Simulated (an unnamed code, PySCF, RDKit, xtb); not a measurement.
# Which structure has the formula BGeHCl+?, part 2 of 2

Task: start from the formula BGeHCl+ (charge +1), draw up candidate structures, narrow them down in stages, and characterise the one that lies lowest at 298.15 K.

xtb, the unnamed code and PySCF; isolated molecules. The steps go on from the part before.

## (13) Frequencies after a tight-binding relaxation (GFN2-xTB)

The input, start.xyz:

```xyz
4
c659
B     -0.784320    -0.473884    -1.150639
Cl     0.716759    -0.941747    -0.253750
Ge    -1.403217    -0.016252     0.848446
H     -0.875162    -0.572527    -2.340776
```

The run is started by

```
$ xtb start.xyz --gfn 2 --ohess tight --chrg 1
```

Output (excerpt; [...] marks lines left out):

```text
* xtb version 6.7.1
[...]
          :  # basis functions                  25          :
[...]
          :  # electrons                        14          :
[...]
          :  Hamiltonian                  GFN2-xTB          :
[...]
          :  net charge                          1          :
          :  unpaired electrons                  0          :
[...]
   *** convergence criteria satisfied after 24 iterations ***
[...]
   *** GEOMETRY OPTIMIZATION CONVERGED AFTER 8 ITERATIONS ***
[...]
   *** convergence criteria satisfied after 3 iterations ***
[...]
         ::                     SUMMARY                     ::
         :::::::::::::::::::::::::::::::::::::::::::::::::::::
         :: total energy              -7.780046702937 Eh    ::
         :: gradient norm              0.000011503924 Eh/a0 ::
         :: HOMO-LUMO gap              1.678956255401 eV    ::
         ::.................................................::
         :: SCC energy                -7.803073901221 Eh    ::
         :: -> isotropic ES            0.103550308251 Eh    ::
         :: -> anisotropic ES         -0.005512353239 Eh    ::
         :: -> anisotropic XC         -0.002566253649 Eh    ::
         :: -> dispersion             -0.001830808501 Eh    ::
         :: repulsion energy           0.023027198283 Eh    ::
         :: add. restraining           0.000000000000 Eh    ::
         :: total charge               1.000000000000 e     ::
         :::::::::::::::::::::::::::::::::::::::::::::::::::::
[...]
         7        2.0000           -0.6053548             -16.4725 (HOMO)
         8                         -0.5436542             -14.7936 (LUMO)
[...]
     #   Z          covCN         q      C6AA      α(0)
     1   5 B        2.690     0.228    18.062     7.136
Molecule has the following symmetry elements: (sigma)
It seems to be the Cs point group
     2  17 Cl       1.619     0.247    92.110    14.683
     3  32 Ge       1.722     0.439   244.724    32.703
     4   1 H        0.941     0.085     1.923     2.168
[...]
          | TOTAL ENERGY               -7.780046702939 Eh   |
          | TOTAL ENTHALPY             -7.762589694088 Eh   |
          | TOTAL FREE ENERGY          -7.795043082402 Eh   |
          | GRADIENT NORM               0.000011188073 Eh/α |
[...]
```

## (14) Electronic excitations (TD-PBE0/def2-SVPD)

An in-house driver calls PySCF's response routines at TD-PBE0/def2-SVPD; it has no typed input.

Output:

```text
coarse grid: 21384 points
cycle   1  E = -2561.4284998339  dE = -2.047e-01  |g| = 4.103e-01  |ddm| = 2.255e+00
cycle   2  E = -2561.4182756041  dE =  1.022e-02  |g| = 5.120e-01  |ddm| = 1.413e+00
cycle   3  E = -2561.4687633051  dE = -5.049e-02  |g| = 8.050e-02  |ddm| = 7.047e-01
cycle   4  E = -2561.4704941822  dE = -1.731e-03  |g| = 2.414e-02  |ddm| = 1.359e-01
cycle   5  E = -2561.4706756427  dE = -1.815e-04  |g| = 6.478e-03  |ddm| = 4.336e-02
cycle   6  E = -2561.4706885082  dE = -1.287e-05  |g| = 1.841e-03  |ddm| = 9.294e-03
cycle   7  E = -2561.4706898345  dE = -1.326e-06  |g| = 2.511e-04  |ddm| = 4.704e-03
final grid: 41368 points
cycle   8  E = -2561.4706726213  dE = -2.981e-09  |g| = 2.771e-04  |ddm| = 1.041e-03
cycle   9  E = -2561.4706726115  dE =  9.814e-09  |g| = 3.300e-04  |ddm| = 1.180e-03
cycle  10  E = -2561.4706726544  dE = -4.284e-08  |g| = 2.752e-05  |ddm| = 6.080e-04
cycle  11  E = -2561.4706726544  dE = -8.731e-11  |g| = 3.079e-06  |ddm| = 2.335e-05
converged SCF energy = -2561.4706726544

Static polarisability (au): isotropic 49.481, principal 35.631 49.529 63.284

Singlet excitations
state   eV       nm        f      main configurations
  1   1.9629    631.6   0.00096   H->L 1.00
  2   3.6694    337.9   0.00288   H->L+1 0.99
  3   4.4734    277.2   0.00870   H->L+2 0.96
  4   4.6462    266.9   0.00482   H-1->L 0.96
  5   5.6796    218.3   0.00329   H-2->L 0.82, H-1->L+1 0.17
  6   6.0133    206.2   0.01995   H-3->L 0.97
  7   6.7336    184.1   0.07779   H-1->L+1 0.66, H-2->L 0.12, H-3->L+1 0.10
  8   6.8485    181.0   0.00036   H-2->L+1 0.96

Triplet excitations (Tamm-Dancoff, eV): 1.1682 2.7405 3.6462
```

The roots found:

| excited state | energy (eV) | strength |
| --- | --- | --- |
| 1 | 1.963 | 0.0010 |
| 2 | 3.669 | 0.0029 |
| 3 | 4.473 | 0.0087 |
| 4 | 4.646 | 0.0048 |
| 5 | 5.680 | 0.0033 |
| 6 | 6.013 | 0.0199 |
| 7 | 6.734 | 0.0778 |
| 8 | 6.848 | 0.0004 |

## (15) NMR shieldings (GIAO PBE0/pcSseg-1)

An in-house driver calls PySCF's response routines at GIAO PBE0/pcSseg-1; it has no typed input.

Output:

```text
coarse grid: 21384 points
cycle   1  E = -2561.5675734659  dE = -2.457e-01  |g| = 8.629e-01  |ddm| = 2.057e+00
cycle   2  E = -2561.5350593881  dE =  3.251e-02  |g| = 9.159e-01  |ddm| = 1.619e+00
cycle   3  E = -2561.6315341433  dE = -9.647e-02  |g| = 1.495e-01  |ddm| = 8.689e-01
cycle   4  E = -2561.6368976983  dE = -5.364e-03  |g| = 5.510e-02  |ddm| = 2.227e-01
cycle   5  E = -2561.6376124616  dE = -7.148e-04  |g| = 9.228e-03  |ddm| = 5.933e-02
cycle   6  E = -2561.6376384136  dE = -2.595e-05  |g| = 2.546e-03  |ddm| = 1.156e-02
cycle   7  E = -2561.6376407900  dE = -2.376e-06  |g| = 5.009e-04  |ddm| = 5.660e-03
final grid: 41368 points
cycle   8  E = -2561.6376404956  dE =  2.527e-08  |g| = 7.163e-04  |ddm| = 2.116e-03
cycle   9  E = -2561.6376404067  dE =  8.899e-08  |g| = 1.001e-03  |ddm| = 2.428e-03
cycle  10  E = -2561.6376406356  dE = -2.289e-07  |g| = 6.691e-05  |ddm| = 1.238e-03
cycle  11  E = -2561.6376406371  dE = -1.497e-09  |g| = 1.714e-05  |ddm| = 9.897e-05
cycle  12  E = -2561.6376406372  dE = -1.314e-10  |g| = 2.295e-06  |ddm| = 2.386e-05
converged SCF energy = -2561.6376406372

GIAO shielding tensors (ppm)
atom      isotropic    diamagn.    paramagn.     s11        s22        s33       span
  0 B        6.918     197.433    -190.515    -82.641      0.454    102.941    185.581
  1 Cl     302.088    1145.967    -843.879   -808.062    233.941   1480.385   2288.446
  2 Ge     -71.298    2751.202   -2822.500  -2945.423    795.114   1936.415   4881.838
  3 H       20.867      25.892      -5.026     13.903     22.741     25.957     12.054
```

Isotropic shieldings (absolute, not shifts):

| atoms | shielding (ppm) |
| --- | --- |
| B1 | 6.9 |
| Cl2 | 302.1 |
| Ge3 | -71.3 |
| H4 | 20.87 |

## (16) One electron fewer at the same geometry (PBE0/def2-TZVPD)

The input, input.yaml:

```yaml
crystal:
  periodic: [false, false, false]
  atoms:
    - symbol: B
      position_ang: [-0.784320, -0.473884, -1.150639]
    - symbol: Cl
      position_ang: [0.716759, -0.941747, -0.253750]
    - symbol: Ge
      position_ang: [-1.403217, -0.016252, 0.848446]
    - symbol: H
      position_ang: [-0.875162, -0.572527, -2.340776]
basis:
  gaussian:
    orbitals: def2-TZVPD
total_charge: 2
magnetization:
  spin_polarized: true
  initial_magnetization: 1
hamiltonian:
  xc: pbe0
```

The run is started by

```
$ dft run input.yaml --threads 1 --pin off --max-ram 2610MiB --events-out events.jsonl --progress --plain --runs-dir runs
```

Output:

```text
Warning: RAYON_NUM_THREADS=1 ignored (pool sized by the plan → 1); use --threads N
[... 2 set-up lines as earlier in the session ...]
  parameter a = 0.25
  parameter kappa = 0.804
  parameter beta = 0.06672455060314922
  exchange = (1 - a)*pbe_x(kappa = kappa, mu = beta*pi^2/3) + a*exact_x
  correlation = pbe_c(beta = beta)
950 factors; their error is unknown
mean field evaluation 1: about -69686.2891 eV, gradient 4.2e1 eV
mean field evaluation 2: about -69570.8381 eV, gradient 1.2e2 eV
mean field evaluation 4: about -69696.3788 eV, gradient 1.4e1 eV
mean field evaluation 8: about -69697.5019 eV, gradient 8.7e-2 eV
mean field evaluation 16: about -69697.7599 eV, gradient 2.4e-4 eV
mean field -69697.75991959 eV, -2561.3454342063 hartree, gradient 2.4e-5 eV, S^2 0.757408; 0 other end points of the search recorded, 0 dependent functions left out
reference -69697.75994938 eV, -2561.3454353011 hartree; 27, 26 occupied and 119, 120 virtual orbitals, 950 factors
Total energy: -69697.75994938 eV, -2561.3454353011 hartree
```

Wall time 6.9 s (1 thread of Intel Xeon Platinum 8375C at 2.90GHz (Ice Lake), shared host).

Difference from the parent: 15.40 eV.

## (17) One electron more at the same geometry (PBE0/def2-TZVPD)

The input, input.yaml:

```yaml
crystal:
  periodic: [false, false, false]
  atoms:
    - {symbol: B, position_ang: [-0.784320, -0.473884, -1.150639]}
    - {symbol: Cl, position_ang: [0.716759, -0.941747, -0.253750]}
    - {symbol: Ge, position_ang: [-1.403217, -0.016252, 0.848446]}
    - {symbol: H, position_ang: [-0.875162, -0.572527, -2.340776]}
basis:
  gaussian:
    orbitals: def2-TZVPD
magnetization:
  spin_polarized: true
  initial_magnetization: 1
hamiltonian:
  xc: {name: PBE0}
scf:
  lower_state_search: "off"
```

The run is started by

```
$ dft run input.yaml --threads 1 --pin off --max-ram 2610MiB --events-out events.jsonl --progress --plain --runs-dir runs
```

Output (excerpt; [...] marks lines left out):

```text
Warning: RAYON_NUM_THREADS=1 ignored (pool sized by the plan → 1); use --threads N
[... 2 set-up lines as earlier in the session ...]
[...]
950 factors; their error is unknown
[...]
mean field -69720.71257572 eV, -2562.1889287614 hartree, gradient 6.8e-6 eV, S^2 0.753591; 0 other end points of the search recorded, 0 dependent functions left out
reference -69720.71261261 eV, -2562.1889301171 hartree; 28, 27 occupied and 118, 119 virtual orbitals, 950 factors
Total energy: -69720.71261261 eV, -2562.1889301171 hartree
Checks for a lower state left out: stability, starts, cluster_reference, orbital_swaps, neighbouring_geometries, increment
```

Wall time 4.5 s (1 thread of Intel Xeon Platinum 8375C at 2.90GHz (Ice Lake), shared host).

Parent less the species with the added electron: 7.55 eV.

## (18) The triplet at the same geometry (PBE0/def2-TZVPD)

input.yaml: that of step 17 with these lines changed.

```diff
@@ -10,8 +10,7 @@
     orbitals: def2-TZVPD
+total_charge: 1
 magnetization:
   spin_polarized: true
-  initial_magnetization: 1
+  initial_magnetization: 2
 hamiltonian:
-  xc: {name: PBE0}
-scf:
-  lower_state_search: "off"
+  xc: pbe0
```

The run is started by

```
$ dft run input.yaml --threads 1 --pin off --max-ram 2610MiB --events-out events.jsonl --progress --plain --runs-dir runs
```

Output (excerpt; [...] marks lines left out):

```text
Warning: RAYON_NUM_THREADS=1 ignored (pool sized by the plan → 1); use --threads N
[... 7 set-up lines as earlier in the session ...]
950 factors; their error is unknown
mean field evaluation 1: about -69702.7187 eV, gradient 3.5e1 eV
mean field evaluation 2: about -69633.2740 eV, gradient 1.0e2 eV
mean field evaluation 4: about -69711.1476 eV, gradient 1.0e1 eV
mean field evaluation 8: about -69711.7414 eV, gradient 9.0e-2 eV
mean field evaluation 16: about -69712.0009 eV, gradient 2.8e-4 eV
mean field -69712.00094313 eV, -2561.8687821685 hartree, gradient 3.0e-5 eV, S^2 2.006603; 0 other end points of the search recorded, 0 dependent functions left out
reference -69712.00097729 eV, -2561.8687834241 hartree; 28, 26 occupied and 118, 120 virtual orbitals, 950 factors
Total energy: -69712.00097729 eV, -2561.8687834241 hartree
```

It took 6.9 s on 1 thread of Intel Xeon Platinum 8375C at 2.90GHz (Ice Lake), shared host.

It lies 1.16 eV above the singlet.

## (19) Stability of the closed-shell solution (PBE0/def2-SVP)

The input, job.py:

```python
from pyscf import gto, dft

mol = gto.M(
    atom='''
B   -0.784320  -0.473884  -1.150639
Cl   0.716759  -0.941747  -0.253750
Ge  -1.403217  -0.016252   0.848446
H   -0.875162  -0.572527  -2.340776
''',
    spin=0,
    basis='def2-svp',
    max_memory=1860,
    verbose=3,
    charge=1,
)

ks = dft.RKS(mol)
ks.xc = 'pbe0'
ks = ks.density_fit(auxbasis='def2-universal-jkfit')
ks.max_cycle = 100
ks.grids.level = 3
ks.kernel()
if not ks.converged:
    ks = ks.newton().run(ks.mo_coeff, ks.mo_occ)

energy = ks.e_tot
print('E(%s) = %.9f' % ('PBE0', energy))
mo_i, mo_e, stable_i, stable_e = ks.stability(internal=True, external=True, return_status=True)
print('stable: internal', stable_i, 'external', stable_e)
```

The run is started by

```
$ OMP_NUM_THREADS=1 python job.py
```

Output:

```text
converged SCF energy = -2561.46338953178
E(PBE0) = -2561.463389532
<class 'pyscf.df.df_jk.DFRKS'> wavefunction is stable in the internal stability analysis
<class 'pyscf.df.df_jk.DFRKS'> wavefunction is stable in the real -> complex stability analysis
<class 'pyscf.df.df_jk.DFRKS'> wavefunction is stable in the RHF/RKS -> UHF/UKS stability analysis
stable: internal True external True
```

## (20) Summary of results

This closing draws on all 2 parts.

| quantity | value |
| --- | --- |
| lowest structure found | [BH]1[Cl][Ge]1 ‡, singlet, Cs |
| next finalist | [Cl][B][GeH] ‡, singlet, 9.2 kcal/mol higher in G |
| share at equilibrium, among the finalists | 100.0 % |
| funnel | 9 starts, 4 minima at GFN2-xTB, 7 screening runs, 3 relaxed, 3 ranked |
| harmonic wavenumbers, lowest and highest (BLYP-D3(BJ)/def2-SVP) | 187 and 2696 cm⁻¹ |
| rotational constants, same geometry | 0.632, 0.103, 0.08858 cm⁻¹ |
| HOMO energy (PBE0/def2-TZVPD) | -13.11 eV |
| LUMO energy (PBE0/def2-TZVPD) | -9.60 eV |
| HOMO–LUMO gap (PBE0/def2-TZVPD) | 3.51 eV |
| lowest excitation (TD-PBE0/def2-SVPD) | 1.96 eV (f = 0.001) |
| strongest of the states computed, same level | 6.73 eV (f = 0.078) |
| lowest triplet excitation, same level, Tamm-Dancoff | 1.17 eV |
| vertical ionisation energy | 15.40 eV |
| vertical recombination energy (electron added) | 7.55 eV |
| vertical triplet less singlet | +1.16 eV |

The search ends on `[BH]1[Cl][Ge]1` ‡. It came from a random start; the drawn patterns missed it. Among the finalists first place is clear (9.2 kcal/mol); structures outside the list aren't covered. BLYP-D3(BJ)/def2-SVP, HF/def2-TZVPP and MP2/def2-TZVPP already put its bonding pattern lowest among the structures in one piece. Lowest found is not proven lowest: the search is finite, and each finalist counts with one conformer.

‡ marks the bonded skeleton alone, with all bonds drawn single: no Lewis structure was assigned that passes a check against the bond lengths.
